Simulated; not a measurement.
# PaSi2 (MoSi2 type): other levels of theory at one geometry

An exercise on one series of results from a longer session: the logs are not shown, and one member is left open.

Method: DFT at several levels, plane waves, PAW.

## The starting structure

Symmetry: I4/mmm, No. 139, tetragonal system. Conventional cell: a = 3.993 Å, b = 3.993 Å, c = 7.876 Å, α = 90.00°, β = 90.00°, γ = 90.00°. Pa (site symmetry 4/mmm) is surrounded by 10 Si at 2.82 to 3.04 Å. Around Si (site symmetry 4mm) lie 1 Si at 2.24 Å and 5 Pa at 2.82 to 3.04 Å.

Structure file:

```
Pa Si
1.0
    -1.99652    1.99652    3.93784
     1.99652   -1.99652    3.93784
     1.99652    1.99652   -3.93784
Pa Si
1 2
Direct
  0.00000 0.00000 0.00000
  0.35749 0.35749 0.00000
  0.64251 0.64251 0.00000
```

An earlier run at PBE left this cell at 20.929 Å³/atom and -0.01 GPa (12×12×12 mesh), a metal on this mesh, no moment left.

Levels to run: PBE+SOC, moments along [001]; r²SCAN; PBEsol; LDA. Hardware: 2 threads of AMD EPYC 9R45 (Zen 5), shared host.

Set-up of the first run:

input.yaml

```yaml
crystal:
  lattice:
    - [-1.9965160723, 1.9965160723, 3.937840411]
    - [1.9965160723, -1.9965160723, 3.937840411]
    - [1.9965160723, 1.9965160723, -3.937840411]
  atoms:
    - { symbol: Pa, position: [0.0, 0.0, 0.0], spin: 2.0, spin_axis: [0.0, 0.0, 1.0] }
    - { symbol: Si, position: [0.3574872876, 0.3574872876, 0.0] }
    - { symbol: Si, position: [0.6425127124, 0.6425127124, 0.0] }
basis:
  ecutwfc: 420
  ecutrho_ratio: 4
kpoints:
  mp_grid: { grid: [12, 12, 12] }
hamiltonian:
  xc: pbe
scf:
  occupations: { method: gaussian, width: 0.05 }
output:
  forces: true
  stress: true
  eigenvalues: true
  populations: true
  hubbard: { sites: [{ species: Pa, l: f }] }
  dos: { projected: true, de: 0.02 }
  write_density: true
  write_potential: true
  elf: true
  volumetric_format: npy
magnetization:
  noncollinear: true
  spin_orbit: true
```

On the command line:

```bash
$ dft run input.yaml --threads 2 --pin off --max-ram 3072MiB --backend cpu --events-out ev --progress --plain --runs-dir out
```

Among the steps run: PBE+SOC, moments along [001]; r²SCAN; PBEsol; LDA.

One of the session's tables, all rows but one given; the rest of the session is left out.

```
                       level  pressure (GPa)
                         PBE             0.0
                         LDA               ?
                      PBEsol            -3.3
PBE+SOC, moments along [001]            -0.3
                      r²SCAN             0.1
```

Estimate the missing values for LDA.

**Answer.** pressure (GPa): -4.9. In the column «pressure (GPa)» it is the lowest.

The pressure runs from -4.9 GPa (LDA) to 0.1 GPa (r²SCAN); a negative pressure means that level wants a smaller cell, a positive one a larger cell. Total energies of different levels have different zeros and can't be compared.

Limits of these values: Warnings in the runs' records: seeded moment not kept, stress scf threshold loose, stability check not made.
